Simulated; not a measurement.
# C₄H₁₄ClNO₃Si₂: one species, many methods

The task here is to estimate one member of a computed series from the others.

Method: functionals in def2-TZVPP, the program's frozen cores in correlated methods; program: unnamed code, Gaussian basis.

Plan: LDA (SPW92), PBE-D4, revPBE-D4, BLYP-D4, r2SCAN-D4, B97M-V, PBE0-D4, B3LYP-D4, r2SCANh-D4, r2SCAN0-D4, HSE06-D4, BHLYP-D4, CAM-B3LYP-D4, LC-ωPBE, ωB97X-V, ωB97M-V, B2PLYP, PBE-QIDH; CCSD(T)/def2-SVP; MP2/def2-TZVPP; MP2/def2-QZVPP.

2 further runs of the same task are left out: 1 that didn't finish, 1 set aside as unsound or not needed.

## The geometry

The geometry comes from an earlier relaxation with PBE0-D4 in a triple-zeta def2 set; it is a stationary point, not always the lowest conformer.

SMILES `CO[SiH](Cl)N(C)[SiH](OC)OC`, 25 atoms, charge 0, spin multiplicity 1.

Atoms are counted from 1 here; the program's logs count them from 0.

Bond lengths: C1–O2 1.411 Å, C1–H12 1.095 Å, C1–H13 1.096 Å, C1–H14 1.091 Å, O2–Si3 1.633 Å, Si3–Cl4 2.047 Å, Si3–N5 1.708 Å, Si3–H15 1.478 Å, N5–C6 1.469 Å, N5–Si7 1.719 Å, C6–H16 1.095 Å, C6–H17 1.093 Å, C6–H18 1.090 Å, Si7–O8 1.637 Å, Si7–O10 1.639 Å, Si7–H19 1.475 Å, O8–C9 1.409 Å, C9–H20 1.091 Å and more. Angles: O2–C1–H12 111.1°, O2–C1–H13 112.0°, O2–C1–H14 108.1°, H12–C1–H13 108.4°, H12–C1–H14 108.6°, H13–C1–H14 108.5°, C1–O2–Si3 121.7°, O2–Si3–Cl4 103.6°, O2–Si3–N5 112.9°, O2–Si3–H15 111.8°, Cl4–Si3–N5 111.1°, Cl4–Si3–H15 109.7°, N5–Si3–H15 107.8°, Si3–N5–C6 117.6°, Si3–N5–Si7 121.4°, C6–N5–Si7 120.9°, N5–C6–H16 111.7°, N5–C6–H17 110.5° and more.

The first run:

in.yaml reads:

```yaml
crystal:
  periodic: [false, false, false]
  atoms:
    - {symbol: C, position_ang: [-1.844575, -1.229933, -2.463535]}
    - {symbol: O, position_ang: [-2.526823, -1.502051, -1.258888]}
    - {symbol: Si, position_ang: [-1.733578, -1.665026, 0.158961]}
    - {symbol: Cl, position_ang: [-3.231778, -2.005844, 1.511264]}
    - {symbol: N, position_ang: [-0.828860, -0.277873, 0.578782]}
    - {symbol: C, position_ang: [-1.545403, 1.000986, 0.669897]}
    - {symbol: Si, position_ang: [0.863969, -0.363924, 0.863131]}
    - {symbol: O, position_ang: [1.183498, 0.874787, 1.883899]}
    - {symbol: C, position_ang: [2.483825, 1.207570, 2.313911]}
    - {symbol: O, position_ang: [1.776849, -0.233036, -0.491727]}
    - {symbol: C, position_ang: [1.672031, 0.837026, -1.400877]}
    - {symbol: H, position_ang: [-1.502644, -0.190094, -2.497255]}
    - {symbol: H, position_ang: [-0.976443, -1.885024, -2.600310]}
    - {symbol: H, position_ang: [-2.537034, -1.395940, -3.289895]}
    - {symbol: H, position_ang: [-0.809010, -2.817422, 0.140100]}
    - {symbol: H, position_ang: [-1.741006, 1.427456, -0.319050]}
    - {symbol: H, position_ang: [-2.505363, 0.867357, 1.175014]}
    - {symbol: H, position_ang: [-0.962855, 1.717887, 1.247637]}
    - {symbol: H, position_ang: [1.247821, -1.677356, 1.413934]}
    - {symbol: H, position_ang: [2.440070, 2.171782, 2.823108]}
    - {symbol: H, position_ang: [3.181359, 1.285650, 1.473202]}
    - {symbol: H, position_ang: [2.869742, 0.461492, 3.016438]}
    - {symbol: H, position_ang: [0.671683, 0.886495, -1.845464]}
    - {symbol: H, position_ang: [1.883304, 1.799096, -0.920831]}
    - {symbol: H, position_ang: [2.397819, 0.682041, -2.200946]}
basis:
  gaussian: {orbitals: def2-TZVPP}
hamiltonian: {xc: lda}
output: {orbitals: {seedname: orbitals}}
```

Steps of the session up to this table: LDA; PBE-D4 (GGA); revPBE-D4 (GGA); BLYP-D4 (GGA); r2SCAN-D4 (meta-GGA); B97M-V (meta-GGA); PBE0-D4 (hybrid); B3LYP-D4 (hybrid); r2SCANh-D4 (hybrid); r2SCAN0-D4 (hybrid); HSE06-D4 (hybrid); BHLYP-D4 (hybrid); CAM-B3LYP-D4 (range-separated); LC-ωPBE (range-separated); ωB97X-V (range-separated); ωB97M-V (range-separated); B2PLYP (double hybrid); PBE-QIDH (double hybrid).

One of the session's tables, all rows but one given; the rest of the session is left out.

| functional | HOMO (eV) | LUMO (eV) | gap (eV) |
| --- | --- | --- | --- |
| LDA (SPW92) | -6.24 | -0.51 | 5.73 |
| PBE-D4 | ? | ? | ? |
| revPBE-D4 | -6.01 | -0.06 | 5.96 |
| BLYP-D4 | -5.94 | -0.08 | 5.85 |
| r2SCAN-D4 | -6.36 | 0.22 | 6.58 |
| B97M-V | -6.51 | -0.05 | 6.46 |
| PBE0-D4 | -7.46 | 0.69 | 8.15 |
| B3LYP-D4 | -7.20 | 0.42 | 7.63 |
| r2SCANh-D4 | -6.88 | 0.52 | 7.40 |
| r2SCAN0-D4 | -7.66 | 0.96 | 8.62 |
| HSE06-D4 | -7.05 | 0.32 | 7.37 |
| BHLYP-D4 | -8.74 | 1.41 | 10.15 |
| CAM-B3LYP-D4 | -8.83 | 1.55 | 10.38 |
| LC-ωPBE | -10.20 | 2.85 | 13.06 |
| ωB97X-V | -9.86 | 2.60 | 12.46 |
| ωB97M-V | -9.78 | 2.23 | 12.00 |

Q: Estimate the row for PBE-D4 from the others.

As computed: HOMO (eV): -6.08; LUMO (eV): -0.21; gap (eV): 5.87. In the column «HOMO (eV)» it lies between LDA (SPW92) (-6.24) and revPBE-D4 (-6.01).

Cost: 21 timed runs behind this (inputs of 25 atoms) took 6 to 52 s of wall time each (median 18 s), on one NVIDIA H100 GPU, with 6 threads (processor not recorded). Of these: BLYP-D4/def2-TZVPP single point, 8 s; revPBE-D4/def2-TZVPP single point, 12 s; B97M-V/def2-TZVPP single point, 15 s; CAM-B3LYP-D4/def2-TZVPP single point, 19 s; wB97M-V/def2-TZVPP single point, 27 s; MP2/def2-QZVPP single point, 52 s. Each time covers all that its run computed. Some GPUs were shared, so the times are rough. The program was a development build.
